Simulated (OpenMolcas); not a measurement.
# Be2S2 ((BeS)2 ring) at 6 levels

Aim: a comparison of 6 runs (HF/def2-SVP, PBE0/def2-SVP, PBE0/cc-pVDZ, B3LYP/6-31G*, PBE/def2-SVPD, PBE/aug-cc-pVDZ) of Be2S2 ((BeS)2 ring). 

The results are computed with OpenMolcas 26.06.

3 further runs of the same task are left out: 3 set aside as unsound or not needed.

## 1. Starting point

The species is Be2S2 (4 atoms), meant as a singlet with charge 0. The shape comes from GFN2-xTB, which is rough for such elements, and wasn't checked as a minimum.

Bond lengths: Be1–S2 1.971 Å, S2–Be3 1.976 Å, Be1–S4 1.975 Å, Be3–S4 1.972 Å. Angles: Be1–S2–Be3 60.4°, S2–Be1–S4 119.6°, S2–Be3–S4 119.6°, Be1–S4–Be3 60.4°.

## 2. Energy and forces at HF/def2-SVP (run 1)

Input file test.inp:

```
&GATEWAY
  BasLib = $CurrDir
  Coord
  4
  angstrom
  Be      -0.163610       0.458440      -0.865020
  S        1.547970       0.711670       0.078920
  Be       0.163550      -0.458440       0.865820
  S       -1.547910      -0.711670      -0.079720
  Basis = def2-SVP
  Group = NoSym

&SEWARD

&SCF
  Thresholds = 1e-10 1e-07 1e-07 1e-05
  PrOrbitals = 1 2

&ALASKA
```

The basis set def2-SVP is read from a file made from the Basis Set Exchange's data (not shown).

On the command line:

```sh
$ export MOLCAS_MEM=1860
$ pymolcas test.inp > test.log
```

The program printed:

```text
--- Start Module: gateway ---
[...]
--- Stop Module: gateway /rc=_RC_ALL_IS_WELL_ ---
[...]
      Basis functions           54
[...]
--- Start Module: scf ---
[...]
       Convergence after  12 Iterations
[...]
::    Total SCF energy                               -824.1654760356
[...]
      Total spin, S                                     0.0000000000
[...]
      Total electronic charge=   40.000000
      Total            charge=   -0.000000
[...]
      Dipole Moment (debye):
      Origin of the operator (angstrom)=    0.0000    0.0000   -0.0002
                   X= -2.9009E-06               Y= -1.1154E-03               Z=  6.0599E-03           Total=  6.1617E-03
      Quadrupole Moment (debye*angstrom):
[...]
--- Stop Module: scf /rc=_RC_ALL_IS_WELL_ ---
[...]
--- Start Module: alaska ---
[...]
 *              Molecular gradients               *
 **************************************************
  Irreducible representation: a
 ------------------------------------------------------------------------------------------
                              X                       Y                       Z
 ------------------------------------------------------------------------------------------
  BE1               1.78024734778659E-03   -3.39059524468865E-03    6.89857397435834E-03
  S2                1.41196427111865E-02    6.68978675272314E-03    3.57531195267047E-04
  BE3              -1.77638884288345E-03    3.33815906270285E-03   -6.71608051546624E-03
  S4               -1.41235012161065E-02   -6.63735057075243E-03   -5.40024654141047E-04
 ------------------------------------------------------------------------------------------
--- Stop Module: alaska /rc=_RC_ALL_IS_WELL_ ---
[...]
```

Run time: 3.9 s. Hardware: 1 thread of Intel Xeon Platinum 8259CL at 2.50GHz (Skylake/Cascade Lake), shared host; peak memory 0.39 GiB.

## 3. Energy and gradient at PBE0/def2-SVP (run 2)

Input file mol.input:

```
&GATEWAY
BASLIB=$CurrDir
COORD
4
angstrom
Be      -0.163610       0.458440      -0.865020
S        1.547970       0.711670       0.078920
Be       0.163550      -0.458440       0.865820
S       -1.547910      -0.711670      -0.079720
BASIS=def2-SVP
GROUP=NoSym
&SEWARD
GRIDINPUT
Grid=UltraFine
End of Grid
&SCF
KSDFT=PBE0
THRESHOLDS=1e-10 1e-07 1e-07 1e-05
PRORBITALS=1
&ALASKA
```

The basis set def2-SVP is read from a file made from the Basis Set Exchange's data (not shown).

On the command line:

```sh
$ export MOLCAS_MEM=1860
$ pymolcas mol.input > mol.log
```

The program printed:

```text
--- Start Module: gateway ---
[...]
--- Stop Module: gateway /rc=_RC_ALL_IS_WELL_ ---
[...]
      Basis functions           54
[...]
--- Start Module: scf ---
[...]
       Convergence after  13 Iterations
[...]
::    Total KS-DFT energy                            -825.3793950936
[...]
      Total spin, S                                     0.0000000000
[...]
      Total electronic charge=   40.000000
      Total            charge=   -0.000000
[...]
      Dipole Moment (debye):
      Origin of the operator (angstrom)=    0.0000    0.0000   -0.0002
                   X=  5.9857E-05               Y= -1.0852E-03               Z=  5.0930E-03           Total=  5.2077E-03
      Quadrupole Moment (debye*angstrom):
[...]
--- Stop Module: scf /rc=_RC_ALL_IS_WELL_ ---
[...]
--- Start Module: alaska ---
[...]
 *              Molecular gradients               *
 **************************************************
  Irreducible representation: a
 ------------------------------------------------------------------------------------------
                              X                       Y                       Z
 ------------------------------------------------------------------------------------------
  BE1               1.82281858983835E-04    9.70210117381409E-04   -1.37320002895880E-03
  S2                1.27366582942834E-02    6.04088981077755E-03    3.14190783311075E-04
  BE3              -1.77660892418663E-04   -1.02137056732099E-03    1.54116036382046E-03
  S4               -1.27412792608848E-02   -5.98972936086017E-03   -4.82151118168961E-04
 ------------------------------------------------------------------------------------------
--- Stop Module: alaska /rc=_RC_ALL_IS_WELL_ ---
[...]
```

Run time: 11 s. Hardware: 1 thread of Intel Xeon Platinum 8259CL at 2.50GHz (Skylake/Cascade Lake), shared host; peak memory 0.39 GiB.

Runs 3 to 5 aren't shown in full; the table further down has their settings and results.

## 4. Energy and gradient at PBE/aug-cc-pVDZ (run 6)

Input file job.inp:

```
* Be2S2 Kohn-Sham DFT
>>> EXPORT MOLCAS_PRINT=2

&gateway
  baslib=$CurrDir
  coord
  4
  angstrom
  Be      -0.163610       0.458440      -0.865020
  S        1.547970       0.711670       0.078920
  Be       0.163550      -0.458440       0.865820
  S       -1.547910      -0.711670      -0.079720
  basis=aug-cc-pVDZ
  group=NoSym

&seward
  gridinput
  Grid=UltraFine
  End of Grid

&scf
  ksdft=PBE
  thresholds=1e-10 1e-07 1e-07 1e-05
  prorbitals=0

&alaska
```

The basis set aug-cc-pVDZ is read from a file made from the Basis Set Exchange's data (not shown).

On the command line:

```sh
$ export MOLCAS_MEM=1860
$ pymolcas job.inp > job.log
```

The program printed:

```text
--- Start Module: gateway ---
[...]
--- Stop Module: gateway /rc=_RC_ALL_IS_WELL_ ---
[...]
      Basis functions          100
[...]
--- Start Module: scf ---
[...]
       Convergence after  15 Iterations
[...]
::    Total KS-DFT energy                            -825.6087468963
[...]
      Total spin, S                                     0.0000000000
[...]
      Total electronic charge=   40.000000
      Total            charge=   -0.000000
[...]
      Dipole Moment (debye):
      Origin of the operator (angstrom)=    0.0000    0.0000   -0.0002
                   X=  2.0250E-05               Y= -8.9566E-04               Z=  4.2290E-03           Total=  4.3229E-03
      Quadrupole Moment (debye*angstrom):
[...]
--- Stop Module: scf /rc=_RC_ALL_IS_WELL_ ---
[...]
--- Start Module: alaska ---
[...]
 *              Molecular gradients               *
 **************************************************
  Irreducible representation: a
 ------------------------------------------------------------------------------------------
                              X                       Y                       Z
 ------------------------------------------------------------------------------------------
  BE1              -1.31597075641943E-03    5.20038122334210E-03   -9.35023998301965E-03
  S2                1.34574662798315E-02    6.37605833851662E-03    3.45404437277042E-04
  BE3               1.32163570423560E-03   -5.25222127608460E-03    9.51943579942149E-03
  S4               -1.34631312275992E-02   -6.32421828575325E-03   -5.14600253680442E-04
 ------------------------------------------------------------------------------------------
--- Stop Module: alaska /rc=_RC_ALL_IS_WELL_ ---
[...]
```

It took 40 s on 1 thread of Intel Xeon Platinum 8259CL at 2.50GHz (Skylake/Cascade Lake), shared host; peak memory 0.56 GiB.

## 5. Overview of the runs

```
run                               level  integration grid  Cartesian functions  energy (Eh)  dipole moment (D)  HOMO energy (eV)  LUMO energy (eV)  wall time
  1                         HF/def2-SVP                 –                   no  -824.165476               0.01             -9.26             -0.32      3.9 s
  2                       PBE0/def2-SVP         UltraFine                   no  -825.379395               0.01             -6.84             -2.96       11 s
  3                        PBE0/cc-pVDZ         UltraFine                   no  -825.680646               0.00             -6.76             -2.80       16 s
  4  B3LYP/6-31G* (Cartesian functions)         UltraFine                  yes  -826.008548               0.00             -6.53             -2.98       18 s
  5                       PBE/def2-SVPD         UltraFine                   no  -825.316352               0.00             -5.93             -3.76       20 s
  6                     PBE/aug-cc-pVDZ         UltraFine                   no  -825.608747               0.00             -5.86             -3.67       40 s
```

## 6. What came out

| quantity | value |
| --- | --- |
| run 6: total energy | -825.60875 Eh |
| run 6: dipole moment | 0.00 D |
| run 6: HOMO energy | -5.86 eV |
| run 6: LUMO energy | -3.67 eV |
| run 6: HOMO–LUMO gap | 2.19 eV |
| run 6: largest force on an atom | 0.766 eV/Å |

**Reading.** The HOMO–LUMO gap runs from 2.17 eV (PBE/def2-SVPD) to 8.94 eV (HF/def2-SVP). The two ends differ in method and basis. Totals of different functionals can't be ranked against each other. All runs together took 1.8 min, the longest 40 s.
